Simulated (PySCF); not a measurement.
# C6H12FN: runs on many settings, part 2 of 3

PySCF 2.14.0. Atoms count from 0. Earlier steps stand in the parts before.

### Step 4. J couplings: LC-wPBE/6-311G** in acetone

The job: settings as JSON, then the geometry in Å.

```
{"job": {"kind": "j", "xc": "LC-wPBE", "basis": "6-311G**", "solvent": "acetone"}, "charge": 0, "multiplicity": 1}
C     -1.559346     1.372939     0.053885
C     -1.170997     0.133100    -0.748754
C     -1.734605    -1.135508    -0.114629
C      0.348635     0.027348    -0.946400
F      0.739606     1.018713    -1.832671
C      1.183655     0.174255     0.327100
C      2.620833    -0.178583     0.064340
N      3.334542    -1.011171     0.666925
H     -1.077293     2.256013    -0.358673
H     -1.274730     1.267701     1.098289
H     -2.635605     1.519498     0.010388
H     -1.591442     0.232808    -1.756297
H     -1.449663    -2.015645    -0.686832
H     -1.378018    -1.256293     0.905759
H     -2.819862    -1.081751    -0.086644
H      0.588540    -0.921766    -1.446564
H      1.139212     1.216940     0.650650
H      0.772218    -0.463859     1.111178
H      3.085390     0.357944    -0.758099
H      2.873782    -1.502003     1.434315
```

With the program's defaults for keys left out, this is: LC-wPBE/6-311G** indirect spin-spin coupling, non-relativistic, IEF-PCM acetone.

What it wrote:

```text
coarse grid: 16104 points
cycle   1  E = -390.2270840812  dE =  1.234e+00  |g| = 6.836e-01  |ddm| = 3.289e+00
cycle   2  E = -390.2405699474  dE = -1.349e-02  |g| = 7.292e-01  |ddm| = 8.264e-01
cycle   3  E = -390.3234302494  dE = -8.286e-02  |g| = 5.105e-02  |ddm| = 4.148e-01
cycle   4  E = -390.3242008129  dE = -7.706e-04  |g| = 2.156e-02  |ddm| = 7.509e-02
cycle   5  E = -390.3243284910  dE = -1.277e-04  |g| = 6.476e-03  |ddm| = 3.076e-02
cycle   6  E = -390.3243426383  dE = -1.415e-05  |g| = 1.233e-03  |ddm| = 1.088e-02
cycle   7  E = -390.3243438572  dE = -1.219e-06  |g| = 8.405e-04  |ddm| = 4.293e-03
final grid: 154312 points
cycle   8  E = -390.3170389137  dE = -1.011e-04  |g| = 8.624e-03  |ddm| = 3.404e-02
cycle   9  E = -390.3170427296  dE = -3.816e-06  |g| = 8.217e-03  |ddm| = 1.082e-02
cycle  10  E = -390.3170513218  dE = -8.592e-06  |g| = 8.348e-04  |ddm| = 4.260e-03
cycle  11  E = -390.3170514671  dE = -1.453e-07  |g| = 2.911e-04  |ddm| = 9.265e-04
cycle  12  E = -390.3170514775  dE = -1.036e-08  |g| = 4.503e-05  |ddm| = 3.766e-04
cycle  13  E = -390.3170514781  dE = -6.561e-10  |g| = 1.917e-05  |ddm| = 8.365e-05
converged SCF energy = -390.3170514781

Indirect spin-spin couplings (Hz)
  i      j    bonds     total        FC       PSO       DSO        SD
  0 C    1 C    1     26.743    26.822    -0.315     0.236         -
  0 C    2 C    2      0.032     0.205    -0.182     0.009         -
  0 C    3 C    2     -1.503    -1.481    -0.072     0.050         -
  0 C    4 F    3      0.088     0.532    -0.369     0.022    -0.097
  0 C    5 C    3      2.659     2.667    -0.053     0.045         -
  0 C    8 H    1    105.110   103.222     1.095     0.794         -
  0 C    9 H    1    106.470   104.585     1.084     0.800         -
  0 C   10 H    1    106.721   104.841     1.147     0.733         -
  0 C   11 H    2     -3.284    -3.263     0.040    -0.062         -
  0 C   12 H    3      8.594     8.701     0.323    -0.430         -
  0 C   13 H    3      2.961     2.970    -0.052     0.043         -
  0 C   14 H    3      1.688     1.702    -0.038     0.024         -
  0 C   15 H    3      4.533     4.625     0.323    -0.416         -
  0 C   16 H    4      0.379     0.283    -0.234     0.330         -
  1 C    2 C    1     26.911    26.966    -0.284     0.230         -
  1 C    3 C    1     30.954    31.637    -1.006     0.322         -
  1 C    4 F    2     17.368    17.598    -1.221     0.113     0.878
  1 C    5 C    2      0.538     0.577    -0.090     0.051         -
  1 C    6 C    3      2.972     2.970     0.036    -0.034         -
  1 C    8 H    2     -3.983    -4.015     0.034    -0.002         -
  1 C    9 H    2     -4.461    -4.517     0.071    -0.015         -
  1 C   10 H    2     -3.548    -3.577     0.065    -0.036         -
  1 C   11 H    1    110.816   109.047     0.567     1.201         -
  1 C   12 H    2     -3.497    -3.519     0.068    -0.046         -
  1 C   13 H    2     -4.597    -4.663     0.094    -0.027         -
  1 C   14 H    2     -3.612    -3.643     0.073    -0.042         -
  1 C   15 H    2     -1.296    -1.189    -0.197     0.089         -
  1 C   16 H    3      1.406     1.414    -0.068     0.060         -
  1 C   17 H    3      1.199     1.163    -0.170     0.206         -
  1 C   18 H    4     -0.190    -0.145     0.172    -0.218         -
  1 C   19 H    5      0.168     0.178     0.079    -0.089         -
  2 C    3 C    2      2.445     2.530    -0.146     0.061         -
  2 C    4 F    3      8.763     9.246    -0.775    -0.274     0.566
  2 C    5 C    3      0.142     0.132    -0.011     0.021         -
  2 C    8 H    3      8.738     8.837     0.326    -0.425         -
  2 C    9 H    3      3.335     3.331    -0.064     0.068         -
  2 C   10 H    3      1.369     1.388    -0.007    -0.011         -
  2 C   11 H    2     -4.499    -4.475     0.059    -0.083         -
  2 C   12 H    1    104.752   102.881     1.144     0.727         -
  2 C   13 H    1    105.441   103.561     1.114     0.766         -
  2 C   14 H    1    107.486   105.646     1.130     0.710         -
  2 C   15 H    3      2.012     1.980    -0.134     0.166         -
  2 C   17 H    4      0.500     0.465    -0.267     0.302         -
  3 C    4 F    1   -184.920  -236.922    29.837     0.989    21.175
  3 C    5 C    1     30.596    31.214    -0.925     0.307         -
  3 C    6 C    2     -1.712    -1.640    -0.154     0.083         -
  3 C    7 N    3     -0.384    -0.383    -0.087     0.016     0.070
  3 C    8 H    3      2.447     2.455    -0.189     0.181         -
  3 C    9 H    3      1.227     1.280    -0.140     0.088         -
  3 C   10 H    3      7.454     7.516     0.272    -0.334         -
  3 C   11 H    2     -6.811    -6.739    -0.254     0.182         -
  3 C   12 H    3      3.317     3.268    -0.193     0.242         -
  3 C   13 H    3      1.462     1.395    -0.097     0.164         -
  3 C   14 H    3     11.556    11.577     0.288    -0.309         -
  3 C   15 H    1    129.474   128.686    -0.595     1.383         -
  3 C   16 H    2     -8.175    -8.175    -0.142     0.141         -
  3 C   17 H    2      0.403     0.310    -0.075     0.168         -
  3 C   18 H    3      1.571     1.582    -0.154     0.142         -
  3 C   19 H    4     -1.143    -1.148     0.085    -0.080         -
  4 F    5 C    2     15.187    14.771    -0.623     0.078     0.961
  4 F    6 C    3      1.317     1.788    -0.443     0.129    -0.157
  4 F    7 N    4     -0.158    -0.168    -0.094     0.095     0.009
  4 F    8 H    4      0.527     0.559    -1.077     1.184    -0.140
  4 F   11 H    3     15.015    14.343     0.793     0.614    -0.735
  4 F   12 H    4     -0.647    -0.249     0.439    -0.807    -0.030
  4 F   13 H    4     -1.747    -0.800     0.206    -1.180     0.026
  4 F   14 H    4      2.442     2.801     0.829    -1.227     0.040
  4 F   15 H    2     44.355    41.014     7.711    -0.482    -3.887
  4 F   16 H    3     15.575    14.724     0.940     0.455    -0.544
  4 F   17 H    3     30.081    31.542     0.683    -1.804    -0.341
  4 F   18 H    4      1.057     0.675    -0.674     1.151    -0.095
  4 F   19 H    5      0.859     1.070     0.982    -1.054    -0.139
  5 C    6 C    1     31.184    32.430    -1.506     0.261         -
  5 C    7 N    2      3.390     2.665     0.734     0.024    -0.032
  5 C    9 H    4      0.368     0.250    -0.242     0.360         -
  5 C   10 H    4      0.494     0.521     0.234    -0.260         -
  5 C   11 H    3      4.031     4.122     0.278    -0.368         -
  5 C   13 H    4      0.164     0.089    -0.214     0.289         -
  5 C   14 H    4     -0.303    -0.275     0.217    -0.245         -
  5 C   15 H    2     -0.738    -0.647    -0.133     0.042         -
  5 C   16 H    1    110.783   108.934     0.753     1.096         -
  5 C   17 H    1    109.152   107.360     0.705     1.087         -
  5 C   18 H    2     10.491    10.688    -0.081    -0.116         -
  5 C   19 H    3      9.269     9.524    -0.331     0.077         -
  6 C    7 N    1     -5.381   -11.668     8.359    -0.054    -2.018
  6 C   11 H    4      0.381     0.410     0.219    -0.248         -
  6 C   15 H    3      3.917     3.748    -0.137     0.305         -
  6 C   16 H    2     -5.477    -5.462    -0.071     0.057         -
  6 C   17 H    2     -5.743    -5.391    -0.323    -0.029         -
  6 C   18 H    1    146.722   146.303    -0.608     1.026         -
  6 C   19 H    2     -7.942    -4.610    -2.609    -0.723         -
  7 N   16 H    3     -0.801    -0.876    -0.051     0.158    -0.032
  7 N   17 H    3     -1.289    -1.677     0.294     0.021     0.072
  7 N   18 H    2    -12.125   -13.438     1.226     0.214    -0.127
  7 N   19 H    1    -42.823   -42.013    -0.628    -0.249     0.066
  8 H    9 H    2    -12.127   -12.001     2.090    -2.215         -
  8 H   10 H    2    -13.632   -13.474     2.189    -2.347         -
  8 H   11 H    3      2.170     2.217     0.172    -0.219         -
  8 H   12 H    4      2.009     2.259     1.515    -1.765         -
  8 H   13 H    4     -0.478    -0.247     1.192    -1.423         -
  8 H   14 H    4     -0.274    -0.035     1.272    -1.511         -
  8 H   15 H    4     -0.688    -0.371     1.380    -1.697         -
  8 H   16 H    5      0.233    -0.074    -1.522     1.829         -
  9 H   10 H    2    -13.331   -13.180     2.161    -2.313         -
  9 H   11 H    3     10.675    11.081     2.195    -2.602         -
  9 H   12 H    4     -0.349    -0.112     1.252    -1.489         -
  9 H   14 H    4     -0.326    -0.231     0.238    -0.333         -
  9 H   15 H    4     -0.670    -0.414     1.210    -1.466         -
  9 H   16 H    5      0.463     0.080    -1.816     2.199         -
  9 H   17 H    5      0.236    -0.050    -1.485     1.770         -
 10 H   11 H    3      4.208     4.202    -0.071     0.077         -
 10 H   12 H    4     -0.418    -0.176     1.256    -1.499         -
 10 H   13 H    4     -0.395    -0.255     0.471    -0.611         -
 10 H   15 H    4      0.378     0.625     1.453    -1.700         -
 10 H   17 H    5     -0.158    -0.020     0.736    -0.874         -
 11 H   12 H    3      2.559     2.604     0.154    -0.199         -
 11 H   13 H    3     11.380    11.793     2.213    -2.626         -
 11 H   14 H    3      4.299     4.335     0.061    -0.096         -
 11 H   15 H    3      2.419     2.381    -0.027     0.064         -
 11 H   16 H    4     -0.722    -0.485     1.132    -1.369         -
 11 H   17 H    4     -0.305    -0.053     1.284    -1.536         -
 11 H   18 H    5     -0.158    -0.000     0.779    -0.937         -
 11 H   19 H    6     -0.187    -0.046     0.718    -0.859         -
 12 H   13 H    2    -12.540   -12.376     2.177    -2.341         -
 12 H   14 H    2    -13.582   -13.381     2.288    -2.488         -
 12 H   15 H    4      0.176    -0.192    -1.688     2.056         -
 12 H   16 H    5     -0.200    -0.014     1.012    -1.197         -
 13 H   14 H    2    -13.616   -13.449     2.190    -2.357         -
 13 H   15 H    4     -0.222    -0.204     0.116    -0.134         -
 13 H   17 H    5      0.302    -0.222    -2.571     3.095         -
 14 H   15 H    4     -0.358    -0.188     1.074    -1.244         -
 15 H   16 H    3      9.441     9.852     2.096    -2.507         -
 15 H   17 H    3      0.550     0.564     0.285    -0.300         -
 15 H   19 H    5      0.158     0.181     0.076    -0.099         -
 16 H   17 H    2    -13.872   -13.852     1.648    -1.667         -
 16 H   18 H    3      2.032     2.025     0.317    -0.310         -
 16 H   19 H    4     -2.660    -2.468     0.792    -0.984         -
 17 H   18 H    3      7.231     7.693     2.183    -2.646         -
 17 H   19 H    4     -0.590    -0.792    -1.853     2.056         -
 18 H   19 H    3     22.321    23.596     2.898    -4.174         -
```

Run time: 64 s. Hardware: 1 thread of Arm Neoverse V2, shared host; peak memory 1.2 GiB.

This basis has no tight s functions, so the Fermi-contact terms are rough.

A choice of the couplings up to four bonds, sorted by the number of bonds, with means over like pairs; isotopes 13C, 19F, 1H, 15N:

| pair | bonds | J (Hz) | Fermi contact (Hz) | dihedral (°) |
| --- | --- | --- | --- | --- |
| C3–F4 | 1 | -184.9 | -236.9 | – |
| C6–H18 | 1 | 146.7 | 146.3 | – |
| C3–H15 | 1 | 129.5 | 128.7 | – |
| C1–H11 | 1 | 110.8 | 109.0 | – |
| C5–H16 | 1 | 110.8 | 108.9 | – |
| C5–H17 | 1 | 109.2 | 107.4 | – |
| C0–H8 | 1 | 106.1 | 104.2 | – |
| C2–H12 | 1 | 105.9 | 104.0 | – |
| N7–H19 | 1 | -42.8 | -42.0 | – |
| F4–H15 | 2 | 44.4 | 41.0 | – |
| C1–F4 | 2 | 17.4 | 17.6 | – |
| F4–C5 | 2 | 15.2 | 14.8 | – |
| H16–H17 | 2 | -13.9 | -13.9 | – |
| H12–H13 | 2 | -13.2 | -13.1 | – |
| H8–H9 | 2 | -13.0 | -12.9 | – |
| N7–H18 | 2 | -12.1 | -13.4 | – |
| C5–H18 | 2 | 10.5 | 10.7 | – |
| C3–H16 | 2 | -8.2 | -8.2 | – |
| F4–H17 | 3 | 30.1 | 31.5 | 169 |
| H18–H19 | 3 | 22.3 | 23.6 | -180 |
| F4–H16 | 3 | 15.6 | 14.7 | 50 |
| F4–H11 | 3 | 15.0 | 14.3 | 47 |
| H15–H16 | 3 | 9.4 | 9.9 | 165 |
| C5–H19 | 3 | 9.3 | 9.5 | 0 |
| C2–F4 | 3 | 8.8 | 9.2 | 164 |
| H17–H18 | 3 | 7.2 | 7.7 | 175 |
| H11–H12 | 3 | 6.1 | 6.2 | – |
| H16–H19 | 4 | -2.7 | -2.5 | – |
| C3–H19 | 4 | -1.1 | -1.1 | – |
| F4–H18 | 4 | 1.1 | 0.7 | – |

Means hide unlike values in this fixed geometry: H11–H12 from 2.6 to 11.4 Hz. They hold only if the pairs exchange fast.

The spin-dipole term was solved for some atoms only; pairs without it lack that part.

Quadrupole couplings from the field gradients of the same density:

| atom | isotope | eQq/h (MHz) | η |
| --- | --- | --- | --- |
| N7 | 14N | -4.875 | 0.35 |

[end of part 2 of 3]
